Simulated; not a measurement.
# Cd2SeO (ordered alloy on rocksalt lattice): maximally localised Wannier functions, part 3 of 4

Aim: build maximally localised Wannier functions for Cd2SeO (ordered alloy on rocksalt lattice) from several sets of trial orbitals, and check spreads and centres, and how well the models interpolate the bands. The runs, in order: PBE, anion s p, 4×4×4; PBE, anion s p, 4×4×2; PBE, anion s p, 6×6×4; PBE, anion p, 4×4×4; PBE, metal d and anion p, 4×4×4; PBE, metal d and anion p, disentangled, 4×4×4; PBE, metal d, 4×4×4; HSE06, anion s p, 4×4×4; HSE06, anion p, 4×4×4 (level, trial orbitals, Wannier mesh).

Plane waves, PAW. The steps go on from the part before.

## (7) PBE, metal d and anion p, disentangled, 4×4×4

Input file input.yaml:

```yaml
crystal:
  lattice:
    - [3.7675856104, 0.0, 0.0]
    - [0.0, 3.7675856104, 0.0]
    - [0.0, 0.0, 5.1616932571]
  atoms:
    - { symbol: O, position: [0.0, 0.0, 0.0] }
    - { symbol: Cd, position: [0.0, 0.0, 0.5] }
    - { symbol: Se, position: [0.5, 0.5, 0.5] }
    - { symbol: Cd, position: [0.5, 0.5, 0.0] }
kpoints:
  mp_grid: { grid: [6, 6, 4] }
  band_path:
    path:
      - [[0.0, 0.0, 0.0], [-2.195623034782e-51, 0.5, 0.0], [0.5, 0.5, 0.0], [0.0, 0.0, 0.0], [0.0, 0.0, 0.5], [-2.195623034782e-51, 0.5, 0.5], [0.5, 0.5, 0.5], [0.0, 0.0, 0.5]]
      - [[-2.195623034782e-51, 0.5, 0.0], [-2.195623034782e-51, 0.5, 0.5]]
      - [[0.5, 0.5, 0.0], [0.5, 0.5, 0.5]]
    npoints: 10
hamiltonian:
  xc: pbe
scf:
  occupations: { method: fermi_dirac, width: 0.02 }
  n_extra_bands: 16
output:
  forces: false
  stress: false
  eigenvalues: true
  wannier:
    kmesh: [4, 4, 4]
    projections:
      - { species: Cd, l: d, shell: 4 }
      - { species: O, l: p, shell: 2 }
      - { species: Se, l: p, shell: 4 }
    minimise: true
    write_hr: true
    conv_tol: 1.0e-08
    max_iter: 3000
    disentanglement: { window: [1.34, 20.34], frozen_window: [5.34, 12.34] }
```

The run is started by

```console
> dft run input.yaml --threads 4 --pin off --max-ram 3686MiB --backend cpu --events-out ev --progress --plain --runs-dir out
```

Output:

```text
Warning: RAYON_NUM_THREADS=4 ignored (pool sized by the plan → 4); use --threads N
scf.n_extra_bands = 16 over 31 filled bands (N_el = 62.0): the run solves 47 bands
[... 10 set-up lines as earlier in the session ...]
Crystal: 4 atoms, lattice volume = 73.269 Å³
Basis set: ecut = 420 eV, 1465 PW (Γ)
Bands: 47, of which v1, the nominal top of the filled ones, is band 31 counted from 1 (30 counted from 0)
[... 2 set-up lines as earlier in the session ...]
k-points: 30 of 144
[... 10 set-up lines as earlier in the session ...]
SCF iter   1: F=—  HF=-22544.824036 eV  |F-HF|=—  |Δ(HF+E_count)|=         —  Δρ=1.28e-3  dr2=2.10e-3  ethr=1.77e-3  ⟨swp⟩=5.7  Hψ=5595  notcnv=0  defer=136
preconditioner: auto → Resta (q_TF=auto, 2.653 Å⁻¹)  ε∞=3.2  [insulator: Δε(μ)=0.135 eV  Ē_g=17.622 eV  σ=0.020 eV  W_gap=0.93  n_scr=20 (ndim 8)  ℏωp=26.0 eV  f_vac=0.024  D(μ)=0.12/eV (n_scr^D=0)  ε∞_Penn≈3.2]
SCF iter   2: F=—  HF=-22544.824633 eV  |F-HF|=—  |Δ(HF+E_count)|=   5.97e-4  Δρ=8.76e-4  dr2=5.69e-4  ethr=3.39e-6  ⟨swp⟩=2.0  Hψ=2275  notcnv=0  defer=242
SCF iter   3: F=—  HF=-22544.824640 eV  |F-HF|=—  |Δ(HF+E_count)|=   6.98e-6  Δρ=5.59e-4  dr2=3.55e-4  ethr=9.18e-7  ⟨swp⟩=2.0  Hψ=1717  notcnv=0  defer=242
SCF iter   4: F=—  HF=-22544.824603 eV  |F-HF|=—  |Δ(HF+E_count)|=   3.72e-5  Δρ=1.44e-4  dr2=1.91e-5  ethr=5.72e-7  ⟨swp⟩=1.9  Hψ=1238  notcnv=0  defer=242
SCF iter   5: F=—  HF=-22544.824605 eV  |F-HF|=—  |Δ(HF+E_count)|=   2.07e-6  Δρ=4.26e-5  dr2=1.23e-6  ethr=3.09e-8  ⟨swp⟩=2.0  Hψ=1681  notcnv=0  defer=242
SCF iter   6: F=—  HF=-22544.824606 eV  |F-HF|=—  |Δ(HF+E_count)|=   8.03e-7  Δρ=1.19e-5  dr2=1.17e-7  ethr=1.98e-9  ⟨swp⟩=2.0  Hψ=1822  notcnv=0  defer=242
SCF iter   7: F=-22544.824606 eV  HF=-22544.824606 eV  |F-HF|=1.48e-8  |Δ(HF+E_count)|=   5.84e-8  Δρ=5.35e-6  dr2=1.75e-8  ethr=1.61e-10  ⟨swp⟩=10.0  Hψ=5850  notcnv=0
SCF 1 converged in 7 iterations: F = -22544.824606 eV  dr2 = 1.75e-8
NSCF: frozen V_eff on 93 k-points
NSCF: frozen V_eff on 22 k-points
the Wannier pass solved 22 of the 64 points of its mesh, and has the states at the others by symmetry: states obtained by the crystal's operations at points that were solved too leave a residual of 4.43e-13 eV (read by the count's bands and the next), within 6.67e-6 eV
SCF converged after 7 iterations
Free energy (F): -22544.824606 eV
Harris-Foulkes:  -22544.824606 eV  (|F-HF|=1.48e-8)
Internal energy: -22544.824371 eV  (E = F + TS)
E sigma→0 (E₀):  -22544.824489 eV
Entropy (-TS):   -0.000234 eV (-0.059 meV/atom)
Fermi energy:    11.281474 eV
--- Per-component energies (eV) ---
  E_band       = -1182.349036
  E_kinetic    = 1301.819545
  E_local      = -8749.002553  (includes V_loc(G=0)·N_el)
  E_nonlocal   = -479.275064
  E_hartree    = 4138.814096
  E_xc         = -531.459102
  E_vxc        = -635.581055  (∫ρ·V_xc dr)
  E_paw        = -10236.339248  (= ΣΔE_a)
  E_vpaw       = -897.942953  (= ΣTr[D̂ρ^β])
  E_aug_tail   = 0.001794  (compensation charges beyond the density's cutoff)
  E_ewald      = -7989.383841
  E_smearing   = -0.000234  (= −TS)
  E_closure    = 0.000000  (closes the sum)
  Σ components = -22544.824606   (vs F -22544.824606, Δ=0.00e0)
--- Band table (eV; the first three rows and the last of 30) ---
  k-point 0: bands = ["-90.7300", "-90.4320", "-51.8463", "-51.8463", "-51.7313", "-51.5860", "-51.4706", "-51.4706", "-36.1644", "-36.1489", "-36.1489", "-36.1392", "-36.1329", "-4.6363", "-2.7454", "2.9185", "3.0840", "3.3028", "3.3028", "3.3810", "3.6166", "3.7064", "3.7064", "3.8738", "4.1332", "6.7317", "8.8432", "8.8432", "10.2413", "10.3966", "10.3966", "10.9292", "12.1034", "17.5982", "19.8652", "21.9218", "21.9218", "21.9827", "21.9827", "22.5953", "23.2926", "23.2926", "23.4493", "24.7161", "25.2244", "27.0142", "29.7186"]
  k-point 1: bands = ["-90.7300", "-90.4320", "-51.8463", "-51.8463", "-51.7313", "-51.5861", "-51.4706", "-51.4706", "-36.1642", "-36.1489", "-36.1489", "-36.1392", "-36.1329", "-4.5922", "-2.6730", "2.9271", "3.0874", "3.1428", "3.3317", "3.3317", "3.6079", "3.6334", "3.6334", "3.6704", "3.8700", "6.9259", "9.0727", "9.0727", "9.4203", "10.2864", "10.2864", "12.7070", "12.9905", "17.6999", "19.3153", "20.2225", "20.2225", "21.1615", "21.2063", "22.6329", "22.6329", "25.0037", "25.0037", "25.2355", "25.6838", "28.4873", "29.2539"]
  k-point 2: bands = ["-90.7300", "-90.4320", "-51.8463", "-51.8463", "-51.7312", "-51.5861", "-51.4706", "-51.4706", "-36.1639", "-36.1488", "-36.1488", "-36.1392", "-36.1329", "-4.5473", "-2.5946", "2.7944", "2.9358", "3.0909", "3.3838", "3.3838", "3.4262", "3.5384", "3.5384", "3.5988", "3.8662", "7.0139", "9.1181", "9.3804", "9.3804", "10.0966", "10.0966", "13.6277", "15.4658", "17.5747", "17.8234", "18.8455", "19.5554", "19.5554", "20.5362", "22.5130", "22.5130", "25.2473", "27.6640", "27.6640", "28.6220", "28.6220", "28.9194"]
  k-point 29: bands = ["-90.7300", "-90.4320", "-51.8475", "-51.8475", "-51.7311", "-51.5860", "-51.4716", "-51.4716", "-36.1635", "-36.1490", "-36.1490", "-36.1394", "-36.1318", "-4.4032", "-1.9405", "2.8795", "3.2577", "3.2577", "3.3371", "3.3685", "3.3685", "3.4102", "3.9351", "3.9780", "4.0359", "7.1268", "7.1268", "8.2192", "8.6349", "9.0417", "9.0417", "13.3844", "16.7550", "16.7550", "17.0998", "18.3123", "18.8668", "21.5948", "21.5948", "24.0656", "24.0656", "25.9511", "25.9511", "27.1597", "28.9858", "30.2917", "30.3537"]
Wannier search: line search 1 of at most 3000: gauge-dependent spread (as the search counts it) 6.0908981 Å², largest recent change 3.6e0 Å² and fall left 5.2e1 Å² against conv_tol 1.0e-8 Å², 0 stops escaped
WARN: <dir> by an estimate from the overlaps, the levels of the selected subspace lie 0.201 eV from the frozen bands on average, midway between mesh points. Up to 0.02 eV counts as a good interpolation. More projections, another frozen window or a finer output.wannier.kmesh can bring them closer
```

It took 8.4 s on 4 threads of Intel Xeon Platinum 8259CL at 2.50GHz (Skylake/Cascade Lake), shared host; peak memory 0.5 GiB.

wannier.win, as written (k points left out):

```
! dft wannier90 interface
! projections by site (counted from 0) and shell: 1 4D, 3 4D, 0 2P, 2 4P
! states of the run's bands (counted from 1): 1-39
num_bands = 39
num_wann  = 16
num_iter  = 2000
conv_tol = 1e-8
conv_window = 5
dis_win_min = 1.34
dis_win_max = 20.34
dis_froz_min = 5.34
dis_froz_max = 12.34
dis_num_iter = 10000
guiding_centres = true
write_hr = true

begin unit_cell_cart
Ang
  3.7675856104  0.0  0.0
  0.0  3.7675856104  0.0
  0.0  0.0  5.1616932571
end unit_cell_cart

begin atoms_frac
O  0.0  0.0  0.0
Cd  0.0  0.0  0.5
Se  0.5  0.5  0.5
Cd  0.5  0.5  0.0
end atoms_frac

mp_grid = 4 4 4
```

The windows are typed on the program's own energy scale, on which the last band filled by count tops at 11.34 eV (the bands overlap, so it is not filled everywhere).

The head of wannier.spreads.toml:

```toml
omega_i_ang2 = 19.11500854037706
omega_d_ang2 = 0.0000000002196687420775007
omega_od_ang2 = 0.7277628839404642
omega_total_ang2 = 19.842771424537194
least_projectability = 0.0012222320612244328
b_vectors_match_mmn = true
n_iter = 18
converged = true
rejected_fitted_steps = 3
dis_converged = true
dis_n_iter = 691
dis_n_moved = 0
dis_level_miss = 0.20050548193807013
```

The functions (centres in Å, on-site energies from the highest level of the last filled band):

```tsv
n	x	y	z	spread (Å²)	on-site (eV)	nearest atoms	distance (Å)
1	1.884	1.884	0.000	1.838	-4.851	Cd4	0.00
2	0.000	0.000	2.581	0.553	-7.904	Cd2	0.00
3	0.000	0.000	2.581	0.553	-7.904	Cd2	0.00
4	0.000	0.000	2.581	0.562	-8.025	Cd2	0.00
5	0.000	0.000	2.581	0.762	-7.659	Cd2	0.00
6	0.000	0.000	2.581	2.626	-2.297	Cd2	0.00
7	1.884	1.884	0.000	0.559	-7.704	Cd4	0.00
8	1.884	1.884	0.000	0.559	-7.704	Cd4	0.00
9	1.884	1.884	0.000	0.547	-7.521	Cd4	0.00
10	1.884	1.884	0.000	0.568	-7.356	Cd4	0.00
11	0.000	0.000	0.000	1.606	-1.808	O1	0.00
12	0.000	0.000	0.000	1.475	-1.872	O1	0.00
13	0.000	0.000	0.000	1.475	-1.872	O1	0.00
14	1.884	1.884	2.581	2.043	-3.918	Se3	0.00
15	1.884	1.884	2.581	2.059	-3.263	Se3	0.00
16	1.884	1.884	2.581	2.059	-3.263	Se3	0.00
```

The largest hoppings ⟨m, 0|H|n, R⟩, one of each Hermitian pair (moduli):

```tsv
m	n	R	distance (Å)	|t| (eV)
1	14	0 0 0	2.58	0.710
14	1	0 0 1	2.58	0.710
5	16	0 0 0	2.66	0.691
15	5	0 1 0	2.66	0.691
15	5	1 0 0	2.66	0.691
16	5	1 1 0	2.66	0.691
5	15	0 0 0	2.66	0.691
16	5	1 0 0	2.66	0.691
16	5	0 1 0	2.66	0.691
15	5	1 1 0	2.66	0.691
16	16	0 1 0	3.77	0.595
15	15	1 0 0	3.77	0.595
1	1	0 0 1	5.16	0.511
6	6	1 1 0	5.33	0.507
```

Interpolated bands at the corners of the path, eV from the highest level of the last filled band (the lowest 8 left out):

```tsv
point	e9	e10	e11	e12	e13	e14	e15	e16
Γ	-4.61	-2.50	-2.50	-1.10	-0.94	-0.94	-0.41	0.76
X	-5.05	-5.01	-3.14	-3.14	-2.93	-1.92	-0.64	-0.26
M	-4.87	-4.87	-3.06	-2.96	-1.81	-1.81	-1.80	-0.29
Γ	-4.61	-2.50	-2.50	-1.10	-0.94	-0.94	-0.41	0.76
Z	-6.21	-4.33	-2.22	-1.96	-1.96	-1.24	-1.24	-0.82
R	-7.04	-5.27	-4.51	-3.50	-0.55	-0.42	-0.18	0.00
A	-7.30	-4.21	-4.21	-3.12	-2.71	-2.30	-2.30	1.30
Z	-6.21	-4.33	-2.22	-1.96	-1.96	-1.24	-1.24	-0.82
X	-5.05	-5.01	-3.14	-3.14	-2.93	-1.92	-0.64	-0.26
R	-7.04	-5.27	-4.51	-3.50	-0.55	-0.42	-0.18	0.00
M	-4.87	-4.87	-3.06	-2.96	-1.81	-1.81	-1.80	-0.29
A	-7.30	-4.21	-4.21	-3.12	-2.71	-2.30	-2.30	1.30
```

Along the path each interpolated band stays within 0.13, 0.20, 0.24, 0.14, 0.07, 0.08, 0.06, 0.06, 1.54, 0.72, 0.85, 1.59 and so on, 1.73 at most for the rest, eV of the nearest computed level, from the lowest band up; bands outside the frozen window needn't match, and between the mesh's points a coarse mesh lets the others stray too.

Misses of an eV or more mean that the model does not follow those bands.

The least projectability is 0.00: some state is hardly reached by the trial orbitals.

## (8) PBE, metal d, 4×4×4

input.yaml: that of step 7 with these lines changed.

```diff
@@ -22,3 +22,3 @@
   occupations: { method: fermi_dirac, width: 0.02 }
-  n_extra_bands: 16
+  n_extra_bands: 6
 output:
@@ -29,6 +29,3 @@
     kmesh: [4, 4, 4]
-    projections:
-      - { species: Cd, l: d, shell: 4 }
-      - { species: O, l: p, shell: 2 }
-      - { species: Se, l: p, shell: 4 }
+    projections: [{ species: Cd, l: d, shell: 4 }]
     minimise: true
@@ -37,2 +34 @@
     max_iter: 3000
-    disentanglement: { window: [1.34, 20.34], frozen_window: [5.34, 12.34] }
```

The run is started by

```console
> dft run input.yaml --threads 4 --pin off --max-ram 3686MiB --backend cpu --events-out ev --progress --plain --runs-dir out
```

Output:

```text
Warning: RAYON_NUM_THREADS=4 ignored (pool sized by the plan → 4); use --threads N
scf.n_extra_bands = 6 over 31 filled bands (N_el = 62.0): the run solves 37 bands
[... 10 set-up lines as earlier in the session ...]
Crystal: 4 atoms, lattice volume = 73.269 Å³
Basis set: ecut = 420 eV, 1465 PW (Γ)
Bands: 37, of which v1, the nominal top of the filled ones, is band 31 counted from 1 (30 counted from 0)
[... 2 set-up lines as earlier in the session ...]
k-points: 30 of 144
[... 10 set-up lines as earlier in the session ...]
SCF iter   1: F=—  HF=-22544.823748 eV  |F-HF|=—  |Δ(HF+E_count)|=         —  Δρ=1.27e-3  dr2=2.04e-3  ethr=1.77e-3  ⟨swp⟩=6.0  Hψ=4068  notcnv=0
preconditioner: auto → Resta (q_TF=auto, 2.653 Å⁻¹)  ε∞=5.4  [insulator: Δε(μ)=0.136 eV  Ē_g=12.374 eV  σ=0.020 eV  W_gap=0.93  n_scr=20 (ndim 8)  ℏωp=26.0 eV  f_vac=0.024  D(μ)=0.12/eV (n_scr^D=0)  ε∞_Penn≈5.4]
SCF iter   2: F=—  HF=-22544.824677 eV  |F-HF|=—  |Δ(HF+E_count)|=   9.30e-4  Δρ=7.48e-4  dr2=5.91e-4  ethr=3.29e-6  ⟨swp⟩=2.1  Hψ=1944  notcnv=0  defer=22
SCF iter   3: F=—  HF=-22544.824680 eV  |F-HF|=—  |Δ(HF+E_count)|=   2.26e-6  Δρ=6.88e-4  dr2=5.14e-4  ethr=9.53e-7  ⟨swp⟩=2.0  Hψ=1652  notcnv=0  defer=22
SCF iter   4: F=—  HF=-22544.824603 eV  |F-HF|=—  |Δ(HF+E_count)|=   7.63e-5  Δρ=1.53e-4  dr2=3.35e-5  ethr=8.30e-7  ⟨swp⟩=2.0  Hψ=1211  notcnv=0  defer=22
SCF iter   5: F=—  HF=-22544.824605 eV  |F-HF|=—  |Δ(HF+E_count)|=   1.49e-6  Δρ=5.81e-5  dr2=2.37e-6  ethr=5.41e-8  ⟨swp⟩=2.0  Hψ=1604  notcnv=0  defer=22
SCF iter   6: F=—  HF=-22544.824606 eV  |F-HF|=—  |Δ(HF+E_count)|=   9.48e-7  Δρ=1.49e-5  dr2=1.71e-7  ethr=3.82e-9  ⟨swp⟩=2.0  Hψ=1754  notcnv=0  defer=22
SCF iter   7: F=-22544.824606 eV  HF=-22544.824606 eV  |F-HF|=2.44e-8  |Δ(HF+E_count)|=   1.78e-8  Δρ=7.60e-6  dr2=3.10e-8  ethr=1.61e-10  ⟨swp⟩=6.5  Hψ=3573  notcnv=0
SCF 1 converged in 7 iterations: F = -22544.824606 eV  dr2 = 3.10e-8
NSCF: frozen V_eff on 93 k-points
NSCF: frozen V_eff on 22 k-points
WARN: eigensolver did not converge (k=0): 2 band(s) unlocked after 20 sweeps at ethr=1.73e-12 eV (storage-precision floor; scheduled 1.00e-12 eV) (lowest unlocked band 35, counted from 0; max residual 4.07e-6 eV among the unlocked bands, 4.07e-6 eV over every band; other slots of this pass that fall short are told together in one closing line; warning suppressed until the next SCF loop or pass starts)
the Wannier pass solved 22 of the 64 points of its mesh, and has the states at the others by symmetry: states obtained by the crystal's operations at points that were solved too leave a residual of 5.33e-13 eV (read by the count's bands and the next), within 6.67e-6 eV
SCF converged after 7 iterations
Free energy (F): -22544.824606 eV
Harris-Foulkes:  -22544.824606 eV  (|F-HF|=2.44e-8)
Internal energy: -22544.824371 eV  (E = F + TS)
E sigma→0 (E₀):  -22544.824489 eV
Entropy (-TS):   -0.000234 eV (-0.059 meV/atom)
Fermi energy:    11.281489 eV
--- Per-component energies (eV) ---
  E_band       = -1182.350018
  E_kinetic    = 1301.819770
  E_local      = -8749.003210  (includes V_loc(G=0)·N_el)
  E_nonlocal   = -479.274708
  E_hartree    = 4138.814488
  E_xc         = -531.459100
  E_vxc        = -635.581049  (∫ρ·V_xc dr)
  E_paw        = -10236.339565  (= ΣΔE_a)
  E_vpaw       = -897.943115  (= ΣTr[D̂ρ^β])
  E_aug_tail   = 0.001794  (compensation charges beyond the density's cutoff)
  E_ewald      = -7989.383841
  E_smearing   = -0.000234  (= −TS)
  E_closure    = 0.000000  (closes the sum)
  Σ components = -22544.824606   (vs F -22544.824606, Δ=0.00e0)
--- Band table (eV; the first three rows and the last of 30) ---
  k-point 0: bands = ["-90.7300", "-90.4321", "-51.8463", "-51.8463", "-51.7313", "-51.5861", "-51.4706", "-51.4706", "-36.1644", "-36.1489", "-36.1489", "-36.1392", "-36.1329", "-4.6363", "-2.7454", "2.9185", "3.0840", "3.3028", "3.3028", "3.3810", "3.6166", "3.7064", "3.7064", "3.8738", "4.1332", "6.7317", "8.8432", "8.8432", "10.2412", "10.3966", "10.3966", "10.9291", "12.1034", "17.5982", "19.8652", "21.9218", "21.9218"]
  k-point 1: bands = ["-90.7300", "-90.4321", "-51.8462", "-51.8462", "-51.7312", "-51.5861", "-51.4706", "-51.4706", "-36.1642", "-36.1489", "-36.1489", "-36.1392", "-36.1329", "-4.5923", "-2.6730", "2.9271", "3.0875", "3.1428", "3.3317", "3.3317", "3.6078", "3.6333", "3.6333", "3.6704", "3.8700", "6.9259", "9.0727", "9.0727", "9.4203", "10.2864", "10.2864", "12.7070", "12.9905", "17.6999", "19.3153", "20.2224", "20.2224"]
  k-point 2: bands = ["-90.7300", "-90.4321", "-51.8462", "-51.8462", "-51.7312", "-51.5862", "-51.4706", "-51.4706", "-36.1639", "-36.1489", "-36.1489", "-36.1392", "-36.1329", "-4.5473", "-2.5946", "2.7943", "2.9359", "3.0909", "3.3839", "3.3839", "3.4262", "3.5384", "3.5384", "3.5988", "3.8661", "7.0139", "9.1181", "9.3804", "9.3804", "10.0966", "10.0966", "13.6277", "15.4658", "17.5747", "17.8234", "18.8455", "19.5554"]
  k-point 29: bands = ["-90.7299", "-90.4320", "-51.8475", "-51.8475", "-51.7311", "-51.5860", "-51.4717", "-51.4717", "-36.1635", "-36.1490", "-36.1490", "-36.1395", "-36.1318", "-4.4032", "-1.9405", "2.8795", "3.2577", "3.2577", "3.3371", "3.3684", "3.3684", "3.4102", "3.9351", "3.9780", "4.0359", "7.1268", "7.1268", "8.2192", "8.6349", "9.0416", "9.0416", "13.3844", "16.7550", "16.7550", "17.0998", "18.3123", "18.8668"]
Wannier search: line search 1 of at most 3000: gauge-dependent spread (as the search counts it) 0.1475603 Å², largest recent change 7.0e-3 Å² and fall left 9.1e-7 Å² against conv_tol 1.0e-8 Å², 0 stops escaped
```

Wall time 5 s (4 threads of Intel Xeon Platinum 8259CL at 2.50GHz (Skylake/Cascade Lake), shared host); peak memory 0.46 GiB.

The eigensolver's warning concerns residuals under 0.0001 eV, too small to move the results.

wannier.win, as written (k points left out):

```
! dft wannier90 interface
! projections by site (counted from 0) and shell: 1 4D, 3 4D
! states of the run's bands (counted from 1): 16-25
! their least projectability: 0.7259
num_bands = 10
num_wann  = 10
num_iter  = 2000
conv_tol = 1e-8
conv_window = 5
guiding_centres = true
write_hr = true

begin unit_cell_cart
Ang
  3.7675856104  0.0  0.0
  0.0  3.7675856104  0.0
  0.0  0.0  5.1616932571
end unit_cell_cart

begin atoms_frac
O  0.0  0.0  0.0
Cd  0.0  0.0  0.5
Se  0.5  0.5  0.5
Cd  0.5  0.5  0.0
end atoms_frac

mp_grid = 4 4 4
```

wannier.win names the bands that the functions span: 16-25 (counted from 1; 31 are filled by count, though the bands overlap).

The head of wannier.spreads.toml:

```toml
omega_i_ang2 = 9.035431473039019
omega_d_ang2 = 0.000000000000000000000006247156613944732
omega_od_ang2 = 0.14504623769646757
omega_total_ang2 = 9.180477710735486
least_projectability = 0.72594973752833
b_vectors_match_mmn = true
n_iter = 15
converged = true
rejected_fitted_steps = 0
```

The functions (centres in Å, on-site energies from the highest level of the last filled band):

```tsv
n	x	y	z	spread (Å²)	on-site (eV)	nearest atoms	distance (Å)
1	0.000	0.000	2.581	0.957	-8.122	Cd2	0.00
2	0.000	0.000	2.581	0.696	-8.038	Cd2	0.00
3	0.000	0.000	2.581	0.696	-8.038	Cd2	0.00
4	0.000	0.000	2.581	0.957	-8.122	Cd2	0.00
5	0.000	0.000	2.581	1.460	-8.327	Cd2	0.00
6	1.884	1.884	0.000	1.526	-8.032	Cd4	0.00
7	1.884	1.884	0.000	0.769	-7.852	Cd4	0.00
8	1.884	1.884	0.000	0.769	-7.852	Cd4	0.00
9	1.884	1.884	0.000	0.620	-7.600	Cd4	0.00
10	1.884	1.884	0.000	0.731	-7.559	Cd4	0.00
```

The largest hoppings ⟨m, 0|H|n, R⟩, one of each Hermitian pair (signs follow the phases of the functions):

```tsv
m	n	R	distance (Å)	t (eV)
6	6	0 0 1	5.16	0.227
1	4	0 0 0	0.00	0.123
5	5	1 -1 0	5.33	0.114
5	5	1 1 0	5.33	0.114
5	5	1 0 0	3.77	-0.097
5	5	0 1 0	3.77	-0.097
4	4	0 1 0	3.77	-0.096
1	1	1 0 0	3.77	-0.096
1	1	0 1 0	3.77	0.065
4	4	1 0 0	3.77	0.065
6	5	1 0 0	3.71	-0.056
6	5	0 1 -1	3.71	-0.056
6	5	1 0 -1	3.71	-0.056
6	5	0 1 0	3.71	-0.056
```

Interpolated bands at the corners of the path, eV from the highest level of the last filled band (the lowest 2 left out):

```tsv
point	e3	e4	e5	e6	e7	e8	e9	e10
Γ	-8.04	-8.04	-7.96	-7.72	-7.64	-7.64	-7.47	-7.21
X	-8.18	-7.92	-7.89	-7.88	-7.79	-7.73	-7.69	-7.45
M	-7.97	-7.93	-7.79	-7.63	-7.63	-7.41	-7.36	-6.80
Γ	-8.04	-8.04	-7.96	-7.72	-7.64	-7.64	-7.47	-7.21
Z	-8.25	-7.96	-7.96	-7.92	-7.80	-7.80	-7.74	-7.48
R	-8.71	-8.09	-8.07	-8.03	-7.87	-7.68	-7.59	-7.57
A	-8.08	-8.00	-7.97	-7.97	-7.93	-7.41	-7.36	-7.31
Z	-8.25	-7.96	-7.96	-7.92	-7.80	-7.80	-7.74	-7.48
X	-8.18	-7.92	-7.89	-7.88	-7.79	-7.73	-7.69	-7.45
R	-8.71	-8.09	-8.07	-8.03	-7.87	-7.68	-7.59	-7.57
M	-7.97	-7.93	-7.79	-7.63	-7.63	-7.41	-7.36	-6.80
A	-8.08	-8.00	-7.97	-7.97	-7.93	-7.41	-7.36	-7.31
```

Along the path each interpolated band stays within 0.05, 0.05, 0.03, 0.01, 0.02, 0.01, 0.01, 0.02, 0.01, 0.05 eV of the nearest computed level, from the lowest band up.

(Part 3 of 4 ends here.)
